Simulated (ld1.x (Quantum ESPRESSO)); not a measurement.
**Pseudopotential generation for praseodymium: TM, PBE**

Task: generate the file, and judge it by its errors in other configurations, its logarithmic derivatives, its ghosts and its cutoff.

Program: ld1.x (Quantum ESPRESSO) 7.5. Reference atom: PBE, scalar-relativistic, spherical and spin-unpolarised. All values are calculated.

## 1. The design

The settings as typed:

```json
{"element": "praseodymium (Pr, Z = 59)", "type": "norm-conserving Troullier–Martins (Kleinman–Bylander form)", "frozen core": "[Kr] 4d10", "valence charge": "13", "reference configuration": "4f3 5s2 5p6 5d0 6s2 6p0", "partial waves": "5p (bound): rc 2.80 bohr; 5d (bound, empty): rc 2.85 bohr; 4f (bound): rc 1.15 bohr; 5s (bound): rc 1.55 bohr", "occupied shells without a wave": "6s", "local potential": "the s channel", "core correction": "not asked for"}
```

An earlier all-electron run gives the scale for the radii.

All-electron outer shells of the reference configuration (PBE, scalar-relativistic, ld1.x):

```
shell  level (eV)  outermost node (bohr)  outermost maximum (bohr)
   4p     -215.23                   0.32                      0.60
   4d     -110.50                   0.30                      0.64
   5s      -39.03                   0.74                      1.35
   5p      -21.47                   0.79                      1.53
   6s       -3.46                   1.81                      3.85
   5d       -2.02                   0.91                      2.28
   4f       -1.25                      –                      0.69
   6p       -1.24                   2.18                      5.13
```

## 2. The generation run

Input file Pr.in:

```
 &input
   title='Pr', zed=59., rel=1, dft='PBE', iswitch=3,
   config='[Xe] 4f3 5d0 6s2 6p0',
   nld=4, rlderiv=3.10, eminld=-5.0, emaxld=5.0, deld=0.02
 /
 &inputp
   pseudotype=2, tm=.true., lloc=0,
   nlcc=.false.,
   file_pseudopw='Pr.UPF', file_wfcaegen='ae.wfc', file_wfcncgen='nc.wfc', file_beta='beta', file_chi='chi'
 /
4
5P  2  1   6.00   0.00  2.80  2.80  0.0
5D  3  2   0.00   0.00  2.85  2.85  0.0
4F  4  3   3.00   0.00  1.15  1.15  0.0
5S  1  0   2.00   0.00  1.55  1.55  0.0
 &test
   configts(1)='4f3 5s2 5p6 5d0 6s2 6p0'
 /
```

The run is started by

```
$ ld1.x < Pr.in > Pr.out
```

The output, Pr.out (without the banner and most projector matrices):

```text
     Program LD1 v.7.5
     --------------------------- All-electron run ----------------------------

     Pr
     scalar relativistic calculation

     atomic number is 59.00
     dft =PBE   lsd =0 sic =0 latt =0  beta=0.20 tr2=1.0E-14
     Exchange-correlation= PBE
                           (   1   4   3   4   0   0   0)
     mesh =1255 r(mesh) =  99.23220 a.u. xmin = -7.00 dx = 0.01250
     1 Ry =  13.60569312 eV, c = 137.03599908

     n l     nl                  e(Ry)          e(Ha)          e(eV)
     1 0     1S 1( 2.00)     -3073.5350     -1536.7675    -41817.5742
     2 0     2S 1( 2.00)      -494.4535      -247.2267     -6727.3822
     2 1     2P 1( 6.00)      -442.4011      -221.2006     -6019.1736
     3 0     3S 1( 2.00)      -106.6744       -53.3372     -1451.3792
     3 1     3P 1( 6.00)       -90.1906       -45.0953     -1227.1060
     4 0     4S 1( 2.00)       -21.2035       -10.6018      -288.4886
     4 1     4P 1( 6.00)       -15.8194        -7.9097      -215.2338
     3 2     3D 1(10.00)       -67.0594       -33.5297      -912.3895
     5 0     5S 1( 2.00)        -2.8684        -1.4342       -39.0260
     5 1     5P 1( 6.00)        -1.5782        -0.7891       -21.4720
     4 2     4D 1(10.00)        -8.1219        -4.0610      -110.5042
     4 3     4F 1( 3.00)        -0.0919        -0.0459        -1.2501
     5 2     5D 1( 0.00)        -0.1487        -0.0743        -2.0230
     6 0     6S 1( 2.00)        -0.2544        -0.1272        -3.4616
     6 1     6P 1( 0.00)        -0.0915        -0.0457        -1.2446

     final scf error:  9.3E-15 reached in  35 iterations

     Etot =  -18474.668431 Ry,   -9237.334216 Ha, -251360.669226 eV

     Ekin =   19622.613744 Ry,    9811.306872 Ha,  266979.260866 eV
     Encl =  -44822.601616 Ry,  -22411.300808 Ha, -609842.562557 eV
     Eh   =    7156.830563 Ry,    3578.415282 Ha,   97373.640376 eV
     Exc  =    -431.511122 Ry,    -215.755561 Ha,   -5871.007909 eV

     normalization and overlap integrals

     s(1S/1S) =  1.000000  <r> =   0.0241  <r2> =    0.0008  r(max) =   0.0153
     s(2S/2S) =  1.000000  <r> =   0.1031  <r2> =    0.0125  r(max) =   0.0872
     s(2P/2P) =  1.000000  <r> =   0.0905  <r2> =    0.0100  r(max) =   0.0705
     s(3S/3S) =  1.000000  <r> =   0.2723  <r2> =    0.0847  r(max) =   0.2491
     s(3P/3P) =  1.000000  <r> =   0.2704  <r2> =    0.0848  r(max) =   0.2429
     s(4S/4S) =  1.000000  <r> =   0.6225  <r2> =    0.4371  r(max) =   0.5755
     s(4P/4P) =  1.000000  <r> =   0.6594  <r2> =    0.4944  r(max) =   0.6050
     s(3D/3D) =  1.000000  <r> =   0.2475  <r2> =    0.0722  r(max) =   0.2014
     s(5S/5S) =  1.000000  <r> =   1.5077  <r2> =    2.5567  r(max) =   1.3464
     s(5P/5P) =  1.000000  <r> =   1.7670  <r2> =    3.5489  r(max) =   1.5257
     s(4D/4D) =  1.000000  <r> =   0.7272  <r2> =    0.6138  r(max) =   0.6360
     s(4F/4F) =  1.000001  <r> =   1.2101  <r2> =    2.1622  r(max) =   0.6942
     s(5D/5D) =  1.000000  <r> =   3.3279  <r2> =   13.7383  r(max) =   2.2761
     s(6S/6S) =  1.000000  <r> =   4.4989  <r2> =   22.9516  r(max) =   3.8476
     s(6P/6P) =  1.000000  <r> =   6.1811  <r2> =   43.8095  r(max) =   5.1293

     ------------------------ End of All-electron run ------------------------

     --------------------- Generating NC pseudopotential ---------------------

      Generating local pot.: lloc=0, matching radius rcloc =   1.5500

      Wfc   5P  rcut= 2.780  Using Troullier-Martins method

      Wfc   5D  rcut= 2.850  Using Troullier-Martins method

      Wfc   4F  rcut= 1.159  Using Troullier-Martins method

     ------------------- End of pseudopotential generation -------------------

     [... the all-electron block is printed once more ...]


     Computing logarithmic derivative in   3.09173
     Computing logarithmic derivative in   3.09173
     Computing the partial wave expansion
       no projector for channel:   0
     R is outside the sphere for l=    1 j= 0.00
     R is outside the sphere for l=    2 j= 0.00
     R is outside the sphere for l=    3 j= 0.00

     ---------------------- Testing the pseudopotential ----------------------

     Pr
     scalar relativistic calculation

     atomic number is 59.00   valence charge is 13.00
     dft =PBE   lsd =0 sic =0 latt =0  beta=0.20 tr2=1.0E-14
     mesh =1255 r(mesh) =  99.23220 xmin = -7.00 dx = 0.01250

     n l     nl             e AE (Ry)        e PS (Ry)    De AE-PS (Ry)
     4 3     4F   1( 3.00)       -0.09188       -0.09182       -0.00007
     1 0     5S   1( 2.00)       -2.86836       -2.86838        0.00002
     2 1     5P   1( 6.00)       -1.57816       -1.57816        0.00000
     3 2     5D   1( 0.00)       -0.14869       -0.14869       -0.00000
     2 0     6S   1( 2.00)       -0.25442       -0.25719        0.00277
     3 1     6P   1( 0.00)       -0.09148       -0.09297        0.00149

     eps = 5.2E-15  iter = 17

     Etot =  -18474.668431 Ry,   -9237.334216 Ha, -251360.669226 eV
     Etotps =   -94.444253 Ry,     -47.222127 Ha,   -1284.979529 eV

     Ekin =      78.100522 Ry,      39.050261 Ha,    1062.611740 eV
     Encl =    -182.924741 Ry,     -91.462370 Ha,   -2488.817884 eV
     Ehrt =      81.982464 Ry,      40.991232 Ha,    1115.428250 eV
     Ecxc =     -11.798039 Ry,      -5.899020 Ha,    -160.520503 eV
     Epseu=     -59.804460 Ry,     -29.902230 Ha,    -813.681131 eV

     ---------------------- End of pseudopotential test ----------------------
```

Wall time 2.4 s (1 thread of Neoverse-V1, shared host). This counts the later configuration tests of the new file too.

Partial waves on a coarse radial grid (AE all-electron, PS pseudo):

```tsv
r (bohr)	5s AE	5s PS
0.143	0.1715	0.0391
0.285	0.1107	0.0863
0.428	-0.4498	0.1522
0.570	-0.4460	0.2471
0.713	-0.0723	0.3813
0.855	0.3509	0.5502
0.998	0.6785	0.7313
1.140	0.8735	0.8783
1.283	0.9569	0.9559
1.425	0.9576	0.9575
1.568	0.9051	0.9051
1.710	0.8230	0.8230
1.853	0.7269	0.7269
1.995	0.6294	0.6294
2.138	0.5357	0.5357
2.280	0.4508	0.4508
2.423	0.3752	0.3752
2.565	0.3104	0.3104
2.708	0.2547	0.2547
2.850	0.2082	0.2082
2.992	0.1696	0.1696
3.135	0.1374	0.1374
3.278	0.1110	0.1110
3.420	0.0897	0.0897
3.563	0.0722	0.0722
3.705	0.0580	0.0580
```

## 3. Transferability test

Input file Pr.test.in:

```
 &input
   title='Pr', zed=59., rel=1, dft='PBE', iswitch=2,
   config='[Xe] 4f3 5d0 6s2 6p0'
 /
 &test
   file_pseudo='Pr.UPF', nconf=8,
   configts(1)='4f3 5s2 5p6 5d0 6s2 6p0',
   configts(2)='4f3 5s2 5p6 5d0 6s1 6p0',
   configts(3)='4f3 5s2 5p6 5d0 6s0 6p0',
   configts(4)='4f2 5s2 5p6 5d0 6s0 6p0',
   configts(5)='4f2 5s2 5p6 5d1 6s1 6p0',
   configts(6)='4f3 5s1 5p6 5d0 6s2 6p0',
   configts(7)='4f3 5s2 5p6 5d0.5 6s1.5 6p0',
   configts(8)='4f1 5s2 5p6 5d0 6s0 6p0'
 /
```

The run is started by

```
$ ld1.x < Pr.test.in > Pr.test.out
```

Pr.test.out, the pseudopotential blocks:

```text
     ---------------------- Testing the pseudopotential ----------------------

     Pr
     scalar relativistic calculation

     atomic number is 59.00   valence charge is 13.00
     dft =PBE   lsd =0 sic =0 latt =0  beta=0.20 tr2=1.0E-14
     mesh =1255 r(mesh) =  99.23220 xmin = -7.00 dx = 0.01250

     n l     nl             e AE (Ry)        e PS (Ry)    De AE-PS (Ry)
     4 3     4F   1( 3.00)       -0.09188       -0.09182       -0.00007
     1 0     5S   1( 2.00)       -2.86836       -2.86838        0.00002
     2 1     5P   1( 6.00)       -1.57816       -1.57816        0.00000
     3 2     5D   1( 0.00)       -0.14869       -0.14869       -0.00000
     2 0     6S   1( 2.00)       -0.25442       -0.25719        0.00277
     3 1     6P   1( 0.00)       -0.09148       -0.09297        0.00149

     eps = 7.8E-16  iter = 17

     Etot =  -18474.668431 Ry,   -9237.334216 Ha, -251360.669226 eV
     Etotps =   -94.444256 Ry,     -47.222128 Ha,   -1284.979559 eV

     Ekin =      78.100519 Ry,      39.050260 Ha,    1062.611696 eV
     Encl =    -182.924741 Ry,     -91.462371 Ha,   -2488.817893 eV
     Ehrt =      81.982465 Ry,      40.991232 Ha,    1115.428254 eV
     Ecxc =     -11.798039 Ry,      -5.899020 Ha,    -160.520504 eV
     Epseu=     -59.804459 Ry,     -29.902229 Ha,    -813.681113 eV

     ---------------------- End of pseudopotential test ----------------------

     ---------------------- Testing the pseudopotential ----------------------

     Pr
     [...]
     n l     nl             e AE (Ry)        e PS (Ry)    De AE-PS (Ry)
     4 3     4F   1( 3.00)       -0.51664       -0.51883        0.00218
     1 0     5S   1( 2.00)       -3.29890       -3.30140        0.00250
     2 1     5P   1( 6.00)       -2.00786       -2.01001        0.00215
     3 2     5D   1( 0.00)       -0.53977       -0.54157        0.00180
     2 0     6S   1( 1.00)       -0.59394       -0.59888        0.00493
     3 1     6P   1( 0.00)       -0.38207       -0.38581        0.00374

     eps = 1.7E-15  iter = 19

     Etot =  -18474.247966 Ry,   -9237.123983 Ha, -251354.948500 eV
     Etotps =   -94.019856 Ry,     -47.009928 Ha,   -1279.205305 eV
     dEtot_ae =       0.420466 Ry
     dEtot_ps =       0.424400 Ry,   Delta E=      -0.003934 Ry

     [...]
     ---------------------- End of pseudopotential test ----------------------

     ---------------------- Testing the pseudopotential ----------------------

     Pr
     [...]
     n l     nl             e AE (Ry)        e PS (Ry)    De AE-PS (Ry)
     4 3     4F   1( 3.00)       -1.01718       -1.02283        0.00565  !
     1 0     5S   1( 2.00)       -3.80489       -3.81081        0.00591  !
     2 1     5P   1( 6.00)       -2.50940       -2.51452        0.00513  !
     3 2     5D   1( 0.00)       -0.99255       -0.99699        0.00445
     2 0     6S   1( 0.00)       -0.96939       -0.97772        0.00833  !
     3 1     6P   1( 0.00)       -0.69991       -0.70775        0.00783  !

     eps = 7.5E-15  iter = 14

     Etot =  -18473.466989 Ry,   -9236.733495 Ha, -251344.322773 eV
     Etotps =   -93.232158 Ry,     -46.616079 Ha,   -1268.488125 eV
     dEtot_ae =       1.201442 Ry
     dEtot_ps =       1.212098 Ry,   Delta E=      -0.010656 Ry

     [...]
     ---------------------- End of pseudopotential test ----------------------

     ---------------------- Testing the pseudopotential ----------------------

     Pr
     [...]
     n l     nl             e AE (Ry)        e PS (Ry)    De AE-PS (Ry)
     4 3     4F   1( 2.00)       -2.18949       -2.19178        0.00229
     1 0     5S   1( 2.00)       -4.82032       -4.81902       -0.00130
     2 1     5P   1( 6.00)       -3.45554       -3.46457        0.00903  !
     3 2     5D   1( 0.00)       -1.75753       -1.75307       -0.00446
     2 0     6S   1( 0.00)       -1.54450       -1.55856        0.01407  !
     3 1     6P   1( 0.00)       -1.19746       -1.21429        0.01683  !

     eps = 2.5E-16  iter = 13

     Etot =  -18471.881003 Ry,   -9235.940502 Ha, -251322.744337 eV
     Etotps =   -91.643790 Ry,     -45.821895 Ha,   -1246.877280 eV
     dEtot_ae =       2.787428 Ry
     dEtot_ps =       2.800466 Ry,   Delta E=      -0.013038 Ry

     [...]
     ---------------------- End of pseudopotential test ----------------------

     ---------------------- Testing the pseudopotential ----------------------

     Pr
     [...]
     n l     nl             e AE (Ry)        e PS (Ry)    De AE-PS (Ry)
     4 3     4F   1( 2.00)       -0.89661       -0.90423        0.00762  !
     1 0     5S   1( 2.00)       -3.53923       -3.53713       -0.00210
     2 1     5P   1( 6.00)       -2.20092       -2.20781        0.00689  !
     3 2     5D   1( 1.00)       -0.63059       -0.62579       -0.00479
     2 0     6S   1( 1.00)       -0.63409       -0.64110        0.00701  !
     3 1     6P   1( 0.00)       -0.40494       -0.41100        0.00607  !

     eps = 6.6E-15  iter = 24

     Etot =  -18474.131358 Ry,   -9237.065679 Ha, -251353.361970 eV
     Etotps =   -93.899591 Ry,     -46.949796 Ha,   -1277.569021 eV
     dEtot_ae =       0.537073 Ry
     dEtot_ps =       0.544665 Ry,   Delta E=      -0.007591 Ry

     [...]
     ---------------------- End of pseudopotential test ----------------------

     ---------------------- Testing the pseudopotential ----------------------

     Pr
     [...]
     n l     nl             e AE (Ry)        e PS (Ry)    De AE-PS (Ry)
     4 3     4F   1( 3.00)       -0.90122       -0.89162       -0.00961  !
     1 0     5S   1( 1.00)       -3.65019       -3.64416       -0.00603  !
     2 1     5P   1( 6.00)       -2.31966       -2.31858       -0.00108
     3 2     5D   1( 0.00)       -0.73461       -0.73371       -0.00090
     2 0     6S   1( 2.00)       -0.70127       -0.70631        0.00504  !
     3 1     6P   1( 0.00)       -0.45271       -0.45763        0.00492

     eps = 9.0E-15  iter = 25

     Etot =  -18471.423156 Ry,   -9235.711578 Ha, -251316.515009 eV
     Etotps =   -91.199826 Ry,     -45.599913 Ha,   -1240.836846 eV
     dEtot_ae =       3.245275 Ry
     dEtot_ps =       3.244430 Ry,   Delta E=       0.000845 Ry

     [...]
     ---------------------- End of pseudopotential test ----------------------

     ---------------------- Testing the pseudopotential ----------------------

     Pr
     [...]
     n l     nl             e AE (Ry)        e PS (Ry)    De AE-PS (Ry)
     4 3     4F   1( 3.00)       -0.04841       -0.05102        0.00261
     1 0     5S   1( 2.00)       -2.82050       -2.82128        0.00078
     2 1     5P   1( 6.00)       -1.53343       -1.53434        0.00091
     3 2     5D   1( 0.50)       -0.12173       -0.12197        0.00024
     2 0     6S   1( 1.50)       -0.23722       -0.24019        0.00296
     3 1     6P   1( 0.00)       -0.08256       -0.08413        0.00157

     eps = 6.4E-15  iter = 16

     Etot =  -18474.613027 Ry,   -9237.306514 Ha, -251359.915416 eV
     Etotps =   -94.387471 Ry,     -47.193736 Ha,   -1284.206968 eV
     dEtot_ae =       0.055404 Ry
     dEtot_ps =       0.056784 Ry,   Delta E=      -0.001380 Ry

     [...]
     ---------------------- End of pseudopotential test ----------------------

     ---------------------- Testing the pseudopotential ----------------------

     Pr
     [...]
     n l     nl             e AE (Ry)        e PS (Ry)    De AE-PS (Ry)
     4 3     4F   1( 1.00)       -3.56825       -3.54088       -0.02737  !
     1 0     5S   1( 2.00)       -5.95146       -5.93826       -0.01320  !
     2 1     5P   1( 6.00)       -4.50826       -4.52290        0.01464  !
     3 2     5D   1( 0.00)       -2.63388       -2.61319       -0.02069  !
     2 0     6S   1( 0.00)       -2.19671       -2.22032        0.02361  !
     3 1     6P   1( 0.00)       -1.77853       -1.80828        0.02975  !

     eps = 1.4E-15  iter = 18

     Etot =  -18469.013704 Ry,   -9234.506852 Ha, -251283.732735 eV
     Etotps =   -88.789195 Ry,     -44.394598 Ha,   -1208.038541 eV
     dEtot_ae =       5.654728 Ry
     dEtot_ps =       5.655061 Ry,   Delta E=      -0.000333 Ry

     [...]
     ---------------------- End of pseudopotential test ----------------------
```

The tests as a table, with energies relative to 4f3 5s2 5p6 5d0 6s2 6p0.

```tsv
valence configuration	charge	ΔE all-electron (eV)	error AE − PS (meV)
4f3 5s2 5p6 5d0 6s1 6p0	+1	5.721	-54
4f3 5s2 5p6 5d0 6s0 6p0	+2	16.346	-145
4f2 5s2 5p6 5d0 6s0 6p0	+3	37.925	-177
4f2 5s2 5p6 5d1 6s1 6p0	+1	7.307	-103
4f3 5s1 5p6 5d0 6s2 6p0	+1	44.154	+11
4f3 5s2 5p6 5d0.5 6s1.5 6p0	0	0.754	-19
4f1 5s2 5p6 5d0 6s0 6p0	+4	76.936	-4.5
```

## 4. Does it scatter like the atom?

Taken from the files of the generation run. The phase is arctan(r·u′/u) with u = r·R, unwrapped, with energies in Ry. A pole is an energy at which the radial function vanishes at the test radius. The pseudo phase is shifted by a multiple of π to meet the all-electron one at the reference energy. Levels narrower than the energy grid can be missing from the poles. The last column is the largest difference on the grid between −1 and +1 Ry.

| channel | radius (bohr) | reference (Ry) | poles AE | poles PS | window around the reference with phases within 0.05 rad (Ry) | largest difference near zero (rad) |
| --- | --- | --- | --- | --- | --- | --- |
| s | 3.09 | -2.87 | -2.80, 2.56 | -2.80, 2.43 | below 0.0 | 0.068 |
| p | 3.09 | -1.58 | -1.39, 3.75 | -1.39, 3.51 | below 0.5 | 0.184 |
| d | 3.09 | -0.15 | 0.65 | 0.65 | below 2.4 | 0.002 |
| f | 3.09 | -0.09 | -0.03, 3.21 | -0.03, 3.39 | below 1.2 | 0.020 |

Phases (rad) along the scan:

```tsv
E (Ry)	p AE	p PS	d AE	d PS
-5.00	1.413	1.413	1.423	1.423
-4.48	1.402	1.402	1.414	1.414
-3.96	1.387	1.387	1.403	1.403
-3.44	1.367	1.367	1.389	1.389
-2.92	1.337	1.336	1.372	1.372
-2.40	1.274	1.274	1.348	1.347
-1.88	0.946	0.944	1.311	1.311
-1.36	-1.592	-1.592	1.248	1.248
-0.84	-1.760	-1.762	1.097	1.096
-0.32	-1.860	-1.866	0.267	0.266
0.20	-2.013	-2.030	-1.332	-1.332
0.72	-2.414	-2.501	-1.590	-1.592
1.24	-3.633	-3.805	-1.709	-1.712
1.76	-4.319	-4.378	-1.828	-1.837
2.28	-4.524	-4.555	-2.054	-2.091
2.80	-4.619	-4.641	-2.897	-3.115
3.32	-4.677	-4.696	-4.142	-4.230
3.84	-4.719	-4.738	-4.459	-4.493
4.36	-4.756	-4.777	-4.577	-4.598
4.88	-4.794	-4.818	-4.640	-4.657
```

## 5. Cutoff and ghost test in a Bessel basis

A separate test, outside the generator: the pseudo-atom's Hamiltonian at the reference potential is diagonalised in spherical Bessel functions j_l(qr) that vanish at 20 bohr, with q² up to the cutoff.

All-electron valence levels (Ry): 5p -1.5782, 6p -0.0915, 5d -0.1487, 4f -0.0919, 5s -2.8684, 6s -0.2544. The lowest levels of each channel (Ry) by cutoff; the last column sums, over occupied levels, occupation times the distance from the level at 400 Ry. A positive value at high cutoff is not a bound level.

```tsv
cutoff (Ry)	p #1	p #2	d #1	f #1	s #1	s #2	Σ f·Δε (mRy)
8	-1.5560	-0.0902	-0.1335	0.0877	-2.4498	-0.2090	1605.3
21	-1.5781	-0.0925	-0.1487	0.0877	-2.8384	-0.2540	605.5
50	-1.5782	-0.0929	-0.1487	0.0877	-2.8659	-0.2569	544.0
90	-1.5782	-0.0929	-0.1487	0.0876	-2.8681	-0.2571	539.0
180	-1.5782	-0.0929	-0.1487	-0.0610	-2.8684	-0.2572	92.3
230	-1.5782	-0.0929	-0.1487	-0.0908	-2.8684	-0.2572	2.9
260	-1.5782	-0.0929	-0.1487	-0.0916	-2.8684	-0.2572	0.5
350	-1.5782	-0.0929	-0.1487	-0.0917	-2.8684	-0.2572	0.2
400	-1.5782	-0.0929	-0.1487	-0.0918	-2.8684	-0.2572	0.0
```

The sum stays within 10 mRy from 230 Ry and within 1 mRy from 260 Ry. The sum leaves out empty levels, which can need more. Ghost test: no level below the all-electron spectrum of its channel (p, d, f, s tested).

## 6. Results

| quantity | value |
| --- | --- |
| cutoffs for 10 and 1 mRy, occupied levels | 230 Ry and 260 Ry |
| bound ghosts | none found |
| largest miss of a reference level | 38 meV (6s) |
| largest test error (AE − PS) | -177 meV, for 4f2 5s2 5p6 5d0 6s0 6p0 |
| largest phase difference near zero energy, channels read | 0.184 rad |

Already in the reference configuration the 6s level is off by 38 meV; it has no partial wave or projector of its own. The worst unpolarised test, 4f2 5s2 5p6 5d0 6s0 6p0, is off by 177 meV on 37.9 eV; by total energies transferability rates as poor. It counts as very hard, with 230 Ry needed at the looser tolerance. The slowest occupied level is 4f: taken alone it needs 230 Ry to come within 1 mRy, against 80 Ry for 5s. No bound ghost shows below the valence levels. Of the channels read, p scatters worst near zero energy, by up to 0.18 rad. These are tests on the free atom; a crystal test is still owed.
